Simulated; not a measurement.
# LiPS3: one candidate structure, part 2 of 2

Where does LiPS3 go from the start given, rhombohedral perovskite type (R-3c, No. 167)?

DFT PBE, scalar-relativistic, plane waves, PAW. Earlier steps stand in the parts before.

## Step 4: Relaxation repeated from the new cell (candidate A)

File input.yaml:

```yaml
crystal:
  lattice:
    - [3.1541745507, 1.8210635259, 4.8641411894]
    - [-3.1541745507, 1.8210635259, 4.8641411894]
    - [0.0, -3.6421270518, 4.8641411894]
  atoms:
    - { symbol: Li, position: [0.75, 0.75, 0.75] }
    - { symbol: Li, position: [0.25, 0.25, 0.25] }
    - { symbol: P, position: [0.5, 0.5, 0.5] }
    - { symbol: P, position: [0.0, 0.0, 0.0] }
    - { symbol: S, position: [0.1336226948, 0.3663773052, 0.75] }
    - { symbol: S, position: [0.3663773052, 0.75, 0.1336226948] }
    - { symbol: S, position: [0.8663773052, 0.6336226948, 0.25] }
    - { symbol: S, position: [0.25, 0.8663773052, 0.6336226948] }
    - { symbol: S, position: [0.6336226948, 0.25, 0.8663773052] }
    - { symbol: S, position: [0.75, 0.1336226948, 0.3663773052] }
basis:
  ecutwfc: 420
kpoints:
  mp_grid: { grid: [6, 6, 6] }
hamiltonian:
  xc: pbe
scf:
  occupations: { method: gaussian, width: 0.1 }
output:
  forces: true
  stress: true
  eigenvalues: true
relax:
  adjacent_minimum: "off"
  f_tol: 0.01
  max_steps: 80
  cell: { stress_tol: 0.05 }
```

On the command line:

```sh
$ dft run input.yaml --threads 1 --pin off --max-ram 2560MiB --backend cpu --events-out ev --progress --plain --runs-dir out
```

The log of the run (excerpt; [...] marks lines left out):

```text
Warning: RAYON_NUM_THREADS=1 ignored (pool sized by the plan → 1); use --threads N
[...]
Pseudopotentials: kind: paw
Pseudopotential: Li, paw, valence charge 3, recommended cutoff 420 eV (normal), Li.paw
Pseudopotential: P, paw, valence charge 5, recommended cutoff 420 eV (normal), P.paw
Pseudopotential: S, paw, valence charge 6, recommended cutoff 420 eV (normal), S.paw
Functional definition: PBE
[...]
Crystal: 10 atoms, lattice volume = 167.636 Å³
Basis set: ecut = 420 eV, 3281 PW (Γ), exchange–correlation on 90×90×90 points (8 copies of the dense FFT grid, shifted against one another)
Bands: 36, of which v1, the nominal top of the filled ones, is band 26 counted from 1 (25 counted from 0)
Symmetry: 12 space group operations
Space group: R-3c (ITA 167), of the structure as read, at distance tolerance 5.5e-5 Å
k-points: 32 of 216
[...]
  cell:  # Å, volume = 167.6364 Å³
    - [3.1541745506846612, 1.8210635259088561, 4.8641411894]
    - [-3.1541745506846612, 1.8210635259088561, 4.8641411894]
    - [0.0, -3.642127051817712, 4.8641411894]
  atoms:
    - { symbol: Li, position: [0.7499999999999999, 0.7499999999999999, 0.7500000000000001] }
    - { symbol: Li, position: [0.24999999999999994, 0.24999999999999994, 0.24999999999999997] }
    - { symbol: P, position: [0.4999999999999999, 0.4999999999999999, 0.49999999999999994] }
    - { symbol: P, position: [0.0, 0.0, 0.0] }
    - { symbol: S, position: [0.1336226948, 0.3663773052, 0.75] }
    - { symbol: S, position: [0.3663773052, 0.7499999999999999, 0.13362269479999989] }
    - { symbol: S, position: [0.8663773051999999, 0.6336226947999999, 0.25] }
    - { symbol: S, position: [0.25, 0.8663773051999999, 0.6336226948] }
    - { symbol: S, position: [0.6336226947999999, 0.24999999999999994, 0.8663773052] }
    - { symbol: S, position: [0.7499999999999999, 0.1336226948, 0.3663773052] }
```

Wall time 28 s (1 thread of Arm Neoverse V1, shared host); peak memory 0.5 GiB.

The steps of the relaxation:

| step | energy from step 1 (eV/cell) | largest force component (eV/Å) | pressure (GPa) | volume (Å³) |
| --- | --- | --- | --- | --- |
| 1 | 0.0000 | 0.0022 | -0.04 | 167.64 |
| 2 | 0.0000 | 0.0022 | -0.04 | 167.64 |

Step 1 is the start. Step 2 repeats the geometry before it on a plane-wave basis chosen anew for that cell, so its energy need not be comparable with the rows above.

Lengths and angles in the start's conventional setting:

|  | before | after | change |
| --- | --- | --- | --- |
| a (Å) | 6.308 | 6.308 | 0.0 % |
| b (Å) | 6.308 | 6.308 | 0.0 % |
| c (Å) | 14.592 | 14.592 | 0.0 % |
| volume (Å³/atom) | 16.76 | 16.76 | 0.0 % |
| shortest distance (Å) | 2.310 | 2.310 | 0.0 % |
| space group (0.01 Å) | R-3c | R-3c | same |

Forces and stress were held to the start's 12 operations: a distortion of lower symmetry was not tested.

## Step 5: Changing settings: pseudopotentials.kind nc, pseudopotentials.accuracy standard, lower_state_search off

input.yaml: that of step 4 with these lines changed.

```diff
@@ -22,12 +22,9 @@
   xc: pbe
+  pseudopotentials: { kind: nc, accuracy: standard }
 scf:
   occupations: { method: gaussian, width: 0.1 }
+  lower_state_search: "off"
 output:
   forces: true
+  eigenvalues: true
   stress: true
-  eigenvalues: true
-relax:
-  adjacent_minimum: "off"
-  f_tol: 0.01
-  max_steps: 80
-  cell: { stress_tol: 0.05 }
```

On the command line:

```sh
$ dft run input.yaml --threads 1 --pin off --max-ram 2560MiB --backend cpu --events-out ev --progress --plain --runs-dir out
```

The log of the run (excerpt; [...] marks lines left out):

```text
Warning: basis.ecutwfc = 420 eV is below the records' recommended 1006.821291 eV, and the density's cutoff is lower with it unless basis.ecutrho_ratio is high enough to keep the records' density cutoff: compare with a run at a higher cutoff
Warning: RAYON_NUM_THREADS=1 ignored (pool sized by the plan → 1); use --threads N
[...]
Pseudopotentials: kind: nc
Pseudopotential: Li, nc, valence charge 3, recommended cutoff 1006.821291 eV (normal), Li.nc.paw (PseudoDojo's, or run here from an input of PseudoDojo's; its table is named by hamiltonian.pseudopotentials.accuracy)
Pseudopotential: P, nc, valence charge 5, recommended cutoff 598.650497 eV (normal), P.nc.paw (PseudoDojo's, or run here from an input of PseudoDojo's; its table is named by hamiltonian.pseudopotentials.accuracy)
Pseudopotential: S, nc, valence charge 6, recommended cutoff 770 eV (normal), S.nc.paw (PseudoDojo's, or run here from an input of PseudoDojo's; its table is named by hamiltonian.pseudopotentials.accuracy)
[... 1 set-up line as earlier in the session ...]
[...]
SCF iter   8: F=-2559.783183 eV  HF=-2559.783183 eV  |F-HF|=8.45e-9  |Δ(HF+E_count)|=   6.19e-7  Δρ=2.42e-6  dr2=1.02e-8  ethr=1.92e-10  ⟨swp⟩=14.3  Hψ=6613  notcnv=0
[...]
SCF converged after 8 iterations
Free energy (F): -2559.783183 eV
[...]
E sigma→0 (E₀):  -2559.778218 eV
Entropy (-TS):   -0.009929 eV (-0.993 meV/atom)
Fermi energy:    6.517660 eV
[...]
--- Forces (eV/Å), atoms counted from 1 ---
  atom   1  Li    -0.00000000     0.00000000     0.00000000
  atom   2  Li     0.00000000    -0.00000000     0.00000000
  atom   3  P     -0.00000000     0.00000000    -0.00000000
  atom   4  P      0.00000000     0.00000000     0.00000000
  atom   5  S     -0.00845288     0.00000000     0.00000000
  atom   6  S      0.00422644     0.00732040     0.00000000
  atom   7  S      0.00845288    -0.00000000     0.00000000
  atom   8  S     -0.00422644     0.00732040     0.00000000
[...]
--- Stress (GPa, compression-positive) ---
        0.085969       0.000000       0.000000
        0.000000       0.085969       0.000000
        0.000000       0.000000       0.075185
  P = ⅓ Tr σ = 0.0824 GPa (0.824 kbar)
--- Band table (eV; the first three rows and the last of 32) ---
[...]
```

It took 11 s on 1 thread of Arm Neoverse V1, shared host; peak memory 0.4 GiB.

```tsv
run	ending	energy change	pressure (GPa)	gap (eV)	force (eV/Å)	cycles	time
step 4	converged	-	0.0	0.00	0.00	-	28 s
variant	converged	not comparable	0.1	0.00	0.01	8	11 s
```

After a change of potentials the difference of the totals has no physical meaning; pressure, gap, moments and forces, where computed, barely move. The cutoff is far under what these potentials recommend, so these values carry a basis error that can be large.

## Step 6: What came out

This closing draws on all 2 parts.

Formation energies count from the elements, computed with the same settings in runs not shown here.

Rows marked E are candidates relaxed earlier by the same steps.

```
candidate                                         start  space group at the end  atoms  volume (Å³/atom)  energy above the lowest (meV/atom)  gap on the mesh (eV)  formation energy (eV/atom)
       E1                    CeBPt3 type (P4mm, No. 99)                    P4mm      5             20.86                                 0.0                  0.00                      -0.265
        A  rhombohedral perovskite type (R-3c, No. 167)                    R-3c     10             16.76                               120.5                  0.00                      -0.145
```

In words: E1 (P4mm) is lowest, 121 meV/atom under A. Other structures, not tried here, may lie lower. With -0.27 eV/atom the lowest lies under the elements, which doesn't yet make it stable against other compounds of them. The final runs have no spin polarisation, so no magnetic state was tried and one may lie lower.
